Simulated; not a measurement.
# Ge3Cl: one candidate structure

Where does Ge3Cl go from the start given, TiAl3 (D0_22) type (I4/mmm, No. 139)?

Program: an electronic-structure code. Level of theory: DFT PBE, scalar-relativistic, plane waves, PAW. These are calculated values, not measurements.

### Step 1. The system as given

The structure is tetragonal, space group I4/mmm (No. 139). Conventional cell: a = 4.144 Å, b = 4.144 Å, c = 9.256 Å, α = 90.00°, β = 90.00°, γ = 90.00°. Ge (site symmetry 4/mmm) is surrounded by 4 Cl at 2.93 Å and 8 Ge at 3.11 Å. Ge (site symmetry -4m2) has 8 Ge at 2.93 to 3.11 Å and 4 Cl at 3.11 Å as nearest neighbours. Cl (site symmetry 4/mmm) is surrounded by 12 Ge at 2.93 to 3.11 Å.

Coordinates:

```xyz
4
Lattice="-2.0718 2.0718 4.6279 2.0718 -2.0718 4.6279 2.0718 2.0718 -4.6279" Properties=species:S:1:pos:R:3 pbc="T T T"
Ge    0.0000    0.0000    4.6279
Ge    2.0718    0.0000    2.3140
Ge    0.0000    2.0718    2.3140
Cl    0.0000    0.0000    0.0000
```

### Step 2. Probe: one point at the start

Input file input.yaml:

```yaml
crystal:
  lattice:
    - [-2.0717935506, 2.0717935506, 4.6279024766]
    - [2.0717935506, -2.0717935506, 4.6279024766]
    - [2.0717935506, 2.0717935506, -4.6279024766]
  atoms:
    - { symbol: Ge, position: [0.5, 0.5, 0.0] }
    - { symbol: Ge, position: [0.25, 0.75, 0.5] }
    - { symbol: Ge, position: [0.75, 0.25, 0.5] }
    - { symbol: Cl, position: [0.0, 0.0, 0.0] }
basis:
  ecutwfc: 420
kpoints:
  mp_grid: { grid: [6, 6, 6] }
hamiltonian:
  xc: pbe
scf:
  occupations: { method: gaussian, width: 0.1 }
  lower_state_search: "off"
output:
  forces: true
  stress: true
  eigenvalues: true
```

The run is started by

```
$ dft run input.yaml --threads 1 --pin off --max-ram 2560MiB --backend cpu --events-out ev --progress --plain --runs-dir out
```

What it wrote, cut to the lines that bear on the results:

```text
Warning: RAYON_NUM_THREADS=1 ignored (pool sized by the plan → 1); use --threads N
[...]
Pseudopotentials: kind: paw
Pseudopotential: Ge, paw, valence charge 14, recommended cutoff 420 eV (normal), Ge.paw
Pseudopotential: Cl, paw, valence charge 7, recommended cutoff 420 eV (normal), Cl.paw
Functional definition: PBE
[...]
Crystal: 4 atoms, lattice volume = 79.458 Å³
Basis set: ecut = 420 eV, 1555 PW (Γ), exchange–correlation on 80×80×80 points (8 copies of the dense FFT grid, shifted against one another)
Bands: 30, of which v1, the nominal top of the filled ones, is band 25 counted from 1 (24 counted from 0)
Symmetry: 16 space group operations
Space group: I4/mmm (ITA 139), of the structure as read, at distance tolerance 4.3e-5 Å
k-points: 30 of 216
[...]
SCF iter   1: F=—  HF=-13963.058301 eV  |F-HF|=—  |Δ(HF+E_count)|=         —  Δρ=2.88e-3  dr2=1.35e-2  ethr=1.77e-3  ⟨swp⟩=5.6  Hψ=3458  notcnv=0
[...]
SCF iter   7: F=-13963.053744 eV  HF=-13963.053744 eV  |F-HF|=2.06e-8  |Δ(HF+E_count)|=   2.42e-8  Δρ=5.72e-6  dr2=2.40e-8  ethr=2.04e-10  ⟨swp⟩=6.5  Hψ=3503  notcnv=0
[...]
SCF converged after 7 iterations
Free energy (F): -13963.053744 eV
[...]
E sigma→0 (E₀):  -13963.047674 eV
Entropy (-TS):   -0.012138 eV (-3.035 meV/atom)
Fermi energy:    9.683201 eV
[...]
--- Forces (eV/Å), atoms counted from 1 ---
  atom   1  Ge     0.00000000     0.00000000    -0.00000000
  atom   2  Ge    -0.00000000     0.00000000     0.00000000
  atom   3  Ge     0.00000000    -0.00000000    -0.00000000
  atom   4  Cl     0.00000000     0.00000000     0.00000000
[...]
--- Stress (GPa, compression-positive) ---
        1.848376      -0.000000       0.000000
       -0.000000       1.848376      -0.000000
        0.000000      -0.000000       4.107738
  P = ⅓ Tr σ = 2.6015 GPa (26.015 kbar)
--- Band table (eV; the first three rows and the last of 30) ---
[...]
```

It took 4.1 s on 1 thread of Arm Neoverse V2, shared host; peak memory 0.38 GiB.

Read-out: pressure 2.6 GPa, largest force 0.00 eV/Å, gap on this mesh none (metal). The gap decides the next run's mesh: 16×16×16 points.

### Step 3. The relaxation

Edit input.yaml of step 2 so:

```diff
@@ -13,3 +13,3 @@
 kpoints:
-  mp_grid: { grid: [6, 6, 6] }
+  mp_grid: { grid: [16, 16, 16] }
 hamiltonian:
@@ -18,3 +18,2 @@
   occupations: { method: gaussian, width: 0.1 }
-  lower_state_search: "off"
 output:
@@ -23 +22,6 @@
   eigenvalues: true
+relax:
+  adjacent_minimum: "off"
+  f_tol: 0.01
+  max_steps: 80
+  cell: { stress_tol: 0.05 }
```

The run is started by

```
$ dft run input.yaml --threads 1 --pin off --max-ram 2560MiB --backend cpu --events-out ev --progress --plain --runs-dir out
```

What it wrote:

```text
Warning: RAYON_NUM_THREADS=1 ignored (pool sized by the plan → 1); use --threads N
Engine: dft, aarch64-unknown-linux-gnu
[... 4 set-up lines as earlier in the session ...]
  parameter kappa = 0.804
  parameter beta = 0.06672455060314922
  exchange = pbe_x(kappa = kappa, mu = beta*pi^2/3)
  correlation = pbe_c(beta = beta)
Crystal: 4 atoms, lattice volume = 79.458 Å³
Basis set: ecut = 420 eV, 1555 PW (Γ), exchange–correlation on 80×80×80 points (8 copies of the dense FFT grid, shifted against one another)
Bands: 30, of which v1, the nominal top of the filled ones, is band 25 counted from 1 (24 counted from 0)
[... 2 set-up lines as earlier in the session ...]
k-points: 349 of 4096
Non-local potential: Ge, projectors of the file, l = 0: 2, l = 1: 2, l = 2: 3, l = 3: 1
Non-local potential: Cl, projectors of the file, l = 0: 2, l = 1: 2, l = 2: 2
PAW form: soft (Blöchl's): semilocal exchange-correlation on the pseudo side does not see the compensation charge
PAW one-centre angular grid: Ge, 590 points (default); XC on 64 Gauss nodes
PAW one-centre angular grid: Cl, 110 points (default); XC on 64 Gauss nodes
Initial density: superposition of atomic densities (neutral atoms: chi_scale 0, normalization atom), corrected by the library's trained network
Initial wavefunctions: pseudopotential atomic-orbital guess
Functional: x = pbe(κ = 0.804, μ = 0.2195149727645171), c = pbe(β = 0.06672455060314922)
SCF iter   1: F=—  HF=-13963.053555 eV  |F-HF|=—  |Δ(HF+E_count)|=         —  Δρ=3.26e-3  dr2=1.55e-2  ethr=1.77e-3  ⟨swp⟩=5.6  Hψ=40590  notcnv=0
preconditioner: auto → Kerker (q_TF=auto, 2.517 Å⁻¹)  [metal: Δε(μ)=0.002 eV  Ē_g=20.206 eV  σ=0.100 eV  W_gap=0.01  n_scr=14 (ndim 8)  ℏωp=29.2 eV  f_vac=0.000  D(μ)=2.43/eV (n_scr^D=14)]
SCF iter   2: F=—  HF=-13963.049737 eV  |F-HF|=—  |Δ(HF+E_count)|=   3.82e-3  Δρ=2.06e-3  dr2=5.26e-3  ethr=3.17e-5  ⟨swp⟩=2.1  Hψ=21371  notcnv=0
SCF iter   3: F=—  HF=-13963.048775 eV  |F-HF|=—  |Δ(HF+E_count)|=   9.61e-4  Δρ=8.26e-4  dr2=7.82e-4  ethr=1.07e-5  ⟨swp⟩=2.1  Hψ=18648  notcnv=0
SCF iter   4: F=—  HF=-13963.048298 eV  |F-HF|=—  |Δ(HF+E_count)|=   4.77e-4  Δρ=3.19e-4  dr2=1.17e-4  ethr=1.60e-6  ⟨swp⟩=2.0  Hψ=18706  notcnv=0
SCF iter   5: F=—  HF=-13963.048274 eV  |F-HF|=—  |Δ(HF+E_count)|=   2.43e-5  Δρ=8.56e-5  dr2=8.83e-6  ethr=2.39e-7  ⟨swp⟩=2.0  Hψ=18746  notcnv=0
SCF iter   6: F=—  HF=-13963.048276 eV  |F-HF|=—  |Δ(HF+E_count)|=   2.27e-6  Δρ=2.54e-5  dr2=5.37e-7  ethr=1.80e-8  ⟨swp⟩=2.0  Hψ=18724  notcnv=0
SCF iter   7: F=-13963.048276 eV  HF=-13963.048276 eV  |F-HF|=5.94e-8  |Δ(HF+E_count)|=   7.17e-8  Δρ=7.11e-6  dr2=3.55e-8  ethr=2.04e-10  ⟨swp⟩=6.8  Hψ=46340  notcnv=0
SCF 1 converged in 7 iterations: F = -13963.048276 eV  dr2 = 3.55e-8
relax step   1: F+E_penalty+E_count = -13963.04827636 eV  Δ(F+E_penalty+E_count) = +0.000e0 eV  max|allowed force component| = 4.163e-17 eV/Å  Δτ_max = 0.0000 Å  P = +2.528 GPa  Ω = 79.458 Å³  (7 SCF iters, dr2 threshold 1.00e-7 eV, accepted)
Crystal: 4 atoms, lattice volume = 84.451 Å³
Basis set: ecut = 420 eV, 1653 PW (Γ), exchange–correlation on 80×80×80 points (8 copies of the dense FFT grid, shifted against one another)
Initial density: handed on by an earlier stage of this run
Initial wavefunctions: those handed on with the density
iter 1 solved again at ethr=6.81e-5 eV; its pass at ethr=3.10e-3 eV (dr2=3.34e-2 eV) is discarded
SCF iter   1: F=—  HF=-13963.106634 eV  |F-HF|=—  |Δ(HF+E_count)|=         —  Δρ=3.65e-3  dr2=3.35e-2  ethr=6.81e-5  ⟨swp⟩=1.0  Hψ=51280  notcnv=0
preconditioner: auto → Kerker (q_TF=auto, 2.492 Å⁻¹)  [metal: Δε(μ)=0.008 eV  Ē_g=19.980 eV  σ=0.100 eV  W_gap=0.04  n_scr=30 (ndim 8)  ℏωp=28.3 eV  f_vac=0.000  D(μ)=2.37/eV (n_scr^D=14)]
SCF iter   2: F=—  HF=-13963.100073 eV  |F-HF|=—  |Δ(HF+E_count)|=   6.56e-3  Δρ=1.89e-3  dr2=9.78e-3  ethr=6.81e-5  ⟨swp⟩=1.7  Hψ=10799  notcnv=0
SCF iter   3: F=—  HF=-13963.097360 eV  |F-HF|=—  |Δ(HF+E_count)|=   2.71e-3  Δρ=7.89e-4  dr2=1.09e-3  ethr=2.00e-5  ⟨swp⟩=2.0  Hψ=11728  notcnv=0
SCF iter   4: F=—  HF=-13963.097143 eV  |F-HF|=—  |Δ(HF+E_count)|=   2.17e-4  Δρ=3.75e-4  dr2=1.02e-4  ethr=2.23e-6  ⟨swp⟩=2.0  Hψ=19046  notcnv=0
SCF iter   5: F=—  HF=-13963.097029 eV  |F-HF|=—  |Δ(HF+E_count)|=   1.13e-4  Δρ=1.14e-4  dr2=1.09e-5  ethr=2.09e-7  ⟨swp⟩=2.0  Hψ=18912  notcnv=0
SCF iter   6: F=-13963.097035 eV  HF=-13963.097035 eV  |F-HF|=7.29e-8  |Δ(HF+E_count)|=   5.11e-6  Δρ=2.09e-5  dr2=2.76e-7  ethr=8.16e-10  ⟨swp⟩=4.0  Hψ=49409  notcnv=0
SCF 2 converged in 6 iterations: F = -13963.097035 eV  dr2 = 2.76e-7
relax step   2: F+E_penalty+E_count = -13963.09703450 eV  Δ(F+E_penalty+E_count) = -4.876e-2 eV  max|allowed force component| = 2.429e-17 eV/Å  Δτ_max = 0.0000 Å  P = -0.676 GPa  Ω = 84.451 Å³  energy of the carried Pulay correction = -6.659e-4 eV  (6 SCF iters, dr2 threshold 4.00e-7 eV, accepted)
Crystal: 4 atoms, lattice volume = 84.581 Å³
Basis set: ecut = 420 eV, 1661 PW (Γ), exchange–correlation on 80×80×80 points (8 copies of the dense FFT grid, shifted against one another)
iter 1 solved again at ethr=1.44e-5 eV; its pass at ethr=3.10e-3 eV (dr2=7.05e-3 eV) is discarded
SCF iter   1: F=—  HF=-13963.120730 eV  |F-HF|=—  |Δ(HF+E_count)|=         —  Δρ=1.57e-3  dr2=7.03e-3  ethr=1.44e-5  ⟨swp⟩=1.2  Hψ=57399  notcnv=0
preconditioner: auto → Kerker (q_TF=auto, 2.491 Å⁻¹)  [metal: Δε(μ)=0.002 eV  Ē_g=20.012 eV  σ=0.100 eV  W_gap=0.01  n_scr=22 (ndim 8)  ℏωp=28.3 eV  f_vac=0.000  D(μ)=2.34/eV (n_scr^D=14)]
SCF iter   2: F=—  HF=-13963.119775 eV  |F-HF|=—  |Δ(HF+E_count)|=   9.56e-4  Δρ=9.59e-4  dr2=2.83e-3  ethr=1.44e-5  ⟨swp⟩=1.0  Hψ=10472  notcnv=0
SCF iter   3: F=—  HF=-13963.119160 eV  |F-HF|=—  |Δ(HF+E_count)|=   6.15e-4  Δρ=2.92e-4  dr2=6.40e-5  ethr=5.77e-6  ⟨swp⟩=2.6  Hψ=17060  notcnv=0
SCF iter   4: F=—  HF=-13963.119112 eV  |F-HF|=—  |Δ(HF+E_count)|=   4.80e-5  Δρ=1.41e-4  dr2=2.05e-5  ethr=1.31e-7  ⟨swp⟩=2.0  Hψ=18679  notcnv=0
SCF iter   5: F=—  HF=-13963.119115 eV  |F-HF|=—  |Δ(HF+E_count)|=   3.63e-6  Δρ=3.93e-5  dr2=2.07e-6  ethr=4.19e-8  ⟨swp⟩=2.1  Hψ=16501  notcnv=0
SCF iter   6: F=-13963.119115 eV  HF=-13963.119115 eV  |F-HF|=5.99e-8  |Δ(HF+E_count)|=   9.60e-8  Δρ=1.12e-5  dr2=9.45e-8  ethr=8.16e-10  ⟨swp⟩=5.1  Hψ=45245  notcnv=0
SCF 3 converged in 6 iterations: F = -13963.119115 eV  dr2 = 9.45e-8
relax step   3: F+E_penalty+E_count = -13963.11911503 eV  Δ(F+E_penalty+E_count) = -2.208e-2 eV  max|allowed force component| = 2.255e-17 eV/Å  Δτ_max = 0.0000 Å  P = -0.682 GPa  Ω = 84.581 Å³  energy of the carried Pulay correction = -6.719e-4 eV  (6 SCF iters, dr2 threshold 4.00e-7 eV, accepted)
[... from here on, the SCF cycles and remarks between the steps are left out ...]
relax step   4: F+E_penalty+E_count = -13963.18157192 eV  Δ(F+E_penalty+E_count) = -6.246e-2 eV  max|allowed force component| = 6.939e-18 eV/Å  Δτ_max = 0.0000 Å  P = +0.157 GPa  Ω = 83.634 Å³  energy of the carried Pulay correction = -5.193e-4 eV  (7 SCF iters, dr2 threshold 4.00e-7 eV, accepted)
relax step   5: F+E_penalty+E_count = -13963.25255957 eV  Δ(F+E_penalty+E_count) = -7.099e-2 eV  max|allowed force component| = 1.214e-17 eV/Å  Δτ_max = 0.0000 Å  P = +0.592 GPa  Ω = 83.424 Å³  energy of the carried Pulay correction = -4.652e-4 eV  (7 SCF iters, dr2 threshold 4.00e-7 eV, accepted)
relax step   6: F+E_penalty+E_count = -13963.28403630 eV  Δ(F+E_penalty+E_count) = -3.148e-2 eV  max|allowed force component| = 5.204e-18 eV/Å  Δτ_max = 0.0000 Å  P = +0.311 GPa  Ω = 83.971 Å³  energy of the carried Pulay correction = -5.127e-4 eV  (7 SCF iters, dr2 threshold 4.00e-7 eV, accepted)
relax step   7: F+E_penalty+E_count = -13963.28442221 eV  Δ(F+E_penalty+E_count) = -3.859e-4 eV  max|allowed force component| = 1.136e-28 eV/Å  Δτ_max = 0.0000 Å  P = -0.034 GPa  Ω = 84.461 Å³  energy of the carried Pulay correction = -5.778e-4 eV  (6 SCF iters, dr2 threshold 3.02e-7 eV, accepted)
relax step   8: F+E_penalty+E_count = -13963.33701357 eV  Δ(F+E_penalty+E_count) = -5.259e-2 eV  max|allowed force component| = 4.337e-18 eV/Å  Δτ_max = 0.0000 Å  P = +0.927 GPa  Ω = 84.461 Å³  stress off target by 2.56e0 GPa  SCF on the basis re-selected at this cell (its energy is not comparable with the rows above)  (10 SCF iters)
relax step   9: F+E_penalty+E_count = -13963.37699651 eV  Δ(F+E_penalty+E_count) = -3.998e-2 eV  max|allowed force component| = 1.301e-17 eV/Å  Δτ_max = 0.0000 Å  P = +0.619 GPa  Ω = 86.127 Å³  energy of the carried Pulay correction = -2.868e-4 eV  (6 SCF iters, dr2 threshold 4.00e-7 eV, accepted)
relax step  10: F+E_penalty+E_count = -13963.38822519 eV  Δ(F+E_penalty+E_count) = -1.123e-2 eV  max|allowed force component| = 6.939e-18 eV/Å  Δτ_max = 0.0000 Å  P = +0.249 GPa  Ω = 88.086 Å³  energy of the carried Pulay correction = -7.082e-4 eV  (6 SCF iters, dr2 threshold 4.00e-7 eV, accepted)
relax step  11: F+E_penalty+E_count = -13963.38865265 eV  Δ(F+E_penalty+E_count) = -4.275e-4 eV  max|allowed force component| = 6.072e-18 eV/Å  Δτ_max = 0.0000 Å  P = -0.033 GPa  Ω = 88.455 Å³  energy of the carried Pulay correction = -7.915e-4 eV  (5 SCF iters, dr2 threshold 3.24e-7 eV, accepted)
relax step  12: F+E_penalty+E_count = -13963.39021586 eV  Δ(F+E_penalty+E_count) = -1.563e-3 eV  max|allowed force component| = 3.469e-18 eV/Å  Δτ_max = 0.0000 Å  P = -0.015 GPa  Ω = 88.455 Å³  stress off target by 5.93e-2 GPa  SCF on the basis re-selected at this cell (its energy is not comparable with the rows above)  (9 SCF iters)
relax step  13: F+E_penalty+E_count = -13963.39026103 eV  Δ(F+E_penalty+E_count) = -4.517e-5 eV  max|allowed force component| = 1.301e-17 eV/Å  Δτ_max = 0.0000 Å  P = +0.005 GPa  Ω = 88.501 Å³  energy of the carried Pulay correction = -7.355e-6 eV  (5 SCF iters, dr2 threshold 8.78e-9 eV, accepted)
iter 1 solved again at ethr=9.58e-8 eV; its pass at ethr=3.10e-3 eV (dr2=4.70e-5 eV) is discarded
SCF iter   1: F=—  HF=-13963.390252 eV  |F-HF|=—  |Δ(HF+E_count)|=         —  Δρ=1.59e-6  dr2=2.21e-9  ethr=9.58e-8  ⟨swp⟩=3.0  Hψ=65071  notcnv=0
eigensolver tolerance schedule: the retry pair's looser diagonalisation over-reported the residual by 21286.36 of it (diagonalisation noise at 1.92 of the residual, at the tolerance the schedule requests for it); recorded, not acted on — ethr = c·dr2/N_el stays at c = 1.0e-1
preconditioner: auto → Kerker (q_TF=auto, 2.472 Å⁻¹)  [metal: Δε(μ)=0.009 eV  Ē_g=20.180 eV  σ=0.100 eV  W_gap=0.05  n_scr=24 (ndim 8)  ℏωp=27.6 eV  f_vac=0.000  D(μ)=1.63/eV (n_scr^D=10)]
SCF iter   2: F=—  HF=-13963.390269 eV  |F-HF|=—  |Δ(HF+E_count)|=   1.77e-5  Δρ=1.04e-6  dr2=1.01e-9  ethr=4.50e-12  ⟨swp⟩=3.0  Hψ=24939  notcnv=0
SCF iter   3: F=—  HF=-13963.390269 eV  |F-HF|=—  |Δ(HF+E_count)|=  2.20e-10  Δρ=6.49e-7  dr2=4.97e-10  ethr=2.05e-12  ⟨swp⟩=3.0  Hψ=18922  notcnv=0
SCF iter   4: F=—  HF=-13963.390269 eV  |F-HF|=—  |Δ(HF+E_count)|=  2.13e-10  Δρ=2.08e-7  dr2=5.11e-11  ethr=1.01e-12  ⟨swp⟩=2.0  Hψ=13446  notcnv=0
SCF iter   5: F=-13963.390269 eV  HF=-13963.390269 eV  |F-HF|=3.64e-12  |Δ(HF+E_count)|=  3.64e-12  Δρ=8.31e-8  dr2=7.47e-12  ethr=1.00e-12  ⟨swp⟩=4.0  Hψ=32198  notcnv=0
SCF 14 converged in 5 iterations: F = -13963.390269 eV  dr2 = 7.47e-12
relax step  14: F+E_penalty+E_count = -13963.39026946 eV  Δ(F+E_penalty+E_count) = -8.432e-6 eV  max|allowed force component| = 1.214e-17 eV/Å  Δτ_max = 0.0000 Å  P = +0.005 GPa  Ω = 88.501 Å³  stress off target by 1.27e-2 GPa  SCF on the basis re-selected at this cell (its energy is not comparable with the rows above)  (5 SCF iters)
basis re-selected at this cell: Δ(F+E_penalty+E_count) = -8.432e-6 eV, ΔP = -0.000 GPa vs the last step (what re-selecting the basis moved, of the pressure what is left beyond the Pulay correction that the steps carried, after the strain that the cell walked since its last selection, with what the two solves' SCF thresholds leave and, on support functions, any second-order correction that the steps lacked; it is no measure of the basis error at this ecutwfc). This SCF's stress stands 1.27e-2 GPa from its target on what of the cell is left free (relax.cell.stress_tol is 5.00e-2 GPa) and its largest allowed force component is 1.21e-17 eV/Å (relax.f_tol is 1.00e-2 eV/Å): within both
SCF converged after 5 iterations
Free energy (F): -13963.390269 eV
Harris-Foulkes:  -13963.390269 eV  (|F-HF|=3.64e-12)
Internal energy: -13963.382129 eV  (E = F + TS)
E sigma→0 (E₀):  -13963.386199 eV
Entropy (-TS):   -0.008141 eV (-2.035 meV/atom)
Fermi energy:    8.246616 eV
--- Per-component energies (eV) ---
  E_band       = -465.723852
  E_kinetic    = 488.013718
  E_local      = -7391.052878  (includes V_loc(G=0)·N_el)
  E_nonlocal   = 1271.831460
  E_hartree    = 3194.525806
  E_xc         = -331.524692
  E_vxc        = -312.238696  (∫ρ·V_xc dr)
  E_paw        = -6705.547295  (= ΣΔE_a)
  E_vpaw       = -911.330228  (= ΣTr[D̂ρ^β])
  E_aug_tail   = 0.001064  (compensation charges beyond the density's cutoff)
  E_ewald      = -4489.629310
  E_smearing   = -0.008141  (= −TS)
  E_closure    = 0.000000  (closes the sum)
  Σ components = -13963.390269   (vs F -13963.390269, Δ=0.00e0)
--- Forces (eV/Å), atoms counted from 1 ---
  atom   1  Ge     0.00000000     0.00000000    -0.00000000
  atom   2  Ge    -0.00000000     0.00000000     0.00000000
  atom   3  Ge     0.00000000     0.00000000     0.00000000
  atom   4  Cl     0.00000000     0.00000000    -0.00000000
  max |Σ_I F_I| component: 2.26e-17 eV/Å
--- Stress (GPa, compression-positive) ---
        0.001259      -0.000000      -0.000000
       -0.000000       0.001259       0.000000
       -0.000000       0.000000       0.012690
  P = ⅓ Tr σ = 0.0051 GPa (0.051 kbar)
--- Band table (eV; the first three rows and the last of 349) ---
  k-point 0: bands = ["-17.4482", "-17.4429", "-17.3407", "-17.3407", "-17.3166", "-16.5212", "-16.4931", "-16.4358", "-16.4358", "-16.4329", "-16.3739", "-16.3691", "-16.3691", "-16.2803", "-16.2043", "-8.8479", "-2.8892", "0.9229", "2.1801", "2.8965", "2.8965", "5.2375", "6.7697", "6.9339", "6.9339", "10.6424", "10.9768", "11.9646", "11.9646", "14.0131"]
  k-point 1: bands = ["-17.4477", "-17.4433", "-17.3407", "-17.3407", "-17.3162", "-16.5160", "-16.4901", "-16.4362", "-16.4330", "-16.4296", "-16.3760", "-16.3721", "-16.3688", "-16.2827", "-16.2107", "-8.8229", "-2.8234", "0.6534", "2.2393", "2.8135", "3.2983", "4.6250", "6.4007", "7.1062", "7.7095", "10.5231", "11.0984", "11.3306", "12.2217", "14.1317"]
  k-point 2: bands = ["-17.4464", "-17.4443", "-17.3410", "-17.3410", "-17.3151", "-16.5066", "-16.4763", "-16.4374", "-16.4251", "-16.4200", "-16.3826", "-16.3805", "-16.3681", "-16.2896", "-16.2282", "-8.7518", "-2.6295", "0.1977", "2.4111", "2.5886", "3.7019", "4.1104", "5.8290", "7.1986", "9.1194", "10.0514", "10.3153", "11.2903", "12.6464", "13.3016"]
  k-point 348: bands = ["-17.4482", "-17.4429", "-17.3407", "-17.3407", "-17.3166", "-16.5212", "-16.4930", "-16.4357", "-16.4357", "-16.4329", "-16.3739", "-16.3691", "-16.3691", "-16.2803", "-16.2043", "-8.8318", "-3.0377", "0.5267", "2.8612", "2.8612", "3.5862", "5.1883", "6.4533", "7.0770", "7.0770", "9.1328", "11.9914", "12.1986", "12.1986", "12.4453"]
--- Relaxed structure (11 steps of the walk, 11 accepted, 3 SCFs on fresh bases) ---
  F+E_penalty+E_count = -13963.39026946 eV   max|allowed force component| = 1.214e-17 eV/Å   (the final SCF, on the basis selected at the relaxed cell)
  cell:  # Å, volume = 88.5011 Å³
    - [-1.9125007706108883, 1.9125007706108885, 6.049029203209833]
    - [1.9125007706108883, -1.9125007706108885, 6.049029203209833]
    - [1.9125007706108883, 1.9125007706108885, -6.049029203209833]
  atoms:
    - { symbol: Ge, position: [0.5, 0.5, 5.670336059614255e-33] }
    - { symbol: Ge, position: [0.25, 0.75, 0.5] }
    - { symbol: Ge, position: [0.7500000000000001, 0.25, 0.5000000000000001] }
    - { symbol: Cl, position: [1.0226754482769572e-33, -5.502002342356295e-33, -4.653140617093233e-33] }
```

Wall time 12 min (1 thread of Arm Neoverse V2, shared host); peak memory 0.94 GiB.

The steps of the relaxation:

```csv
step,E - E(step 1) (eV/cell),largest force component (eV/Å),pressure (GPa),volume (Å³)
1,0.0000,0.0000,2.53,79.46
2,-0.0488,0.0000,-0.68,84.45
3,-0.0708,0.0000,-0.68,84.58
4,-0.1333,0.0000,0.16,83.63
5,-0.2043,0.0000,0.59,83.42
6,-0.2358,0.0000,0.31,83.97
7,-0.2361,0.0000,-0.03,84.46
8,-0.2887,0.0000,0.93,84.46
9,-0.3287,0.0000,0.62,86.13
10,-0.3399,0.0000,0.25,88.09
11,-0.3404,0.0000,-0.03,88.45
12,-0.3419,0.0000,-0.01,88.45
13,-0.3420,0.0000,0.01,88.50
14,-0.3420,0.0000,0.01,88.50
```

Step 1 is the start. Steps 8, 12, 14 each repeat the geometry before them on a plane-wave basis chosen anew, so the energy can jump there without any move.

Lengths and angles in the start's conventional setting:

|  | before | after | change |
| --- | --- | --- | --- |
| a (Å) | 4.144 | 3.825 | -7.7 % |
| b (Å) | 4.144 | 3.825 | -7.7 % |
| c (Å) | 9.256 | 12.098 | +30.7 % |
| volume (Å³/atom) | 19.86 | 22.13 | +11.4 % |
| shortest distance (Å) | 2.930 | 2.705 | -7.7 % |
| space group (0.01 Å) | I4/mmm | I4/mmm | same |

The end holds layers, chains or molecules that no bond joins, and this functional has no dispersion term, so the space between them comes out too large.

Forces and stress were held to the start's 16 operations: a distortion of lower symmetry was not tested.

(Continued in part 2 of 2.)
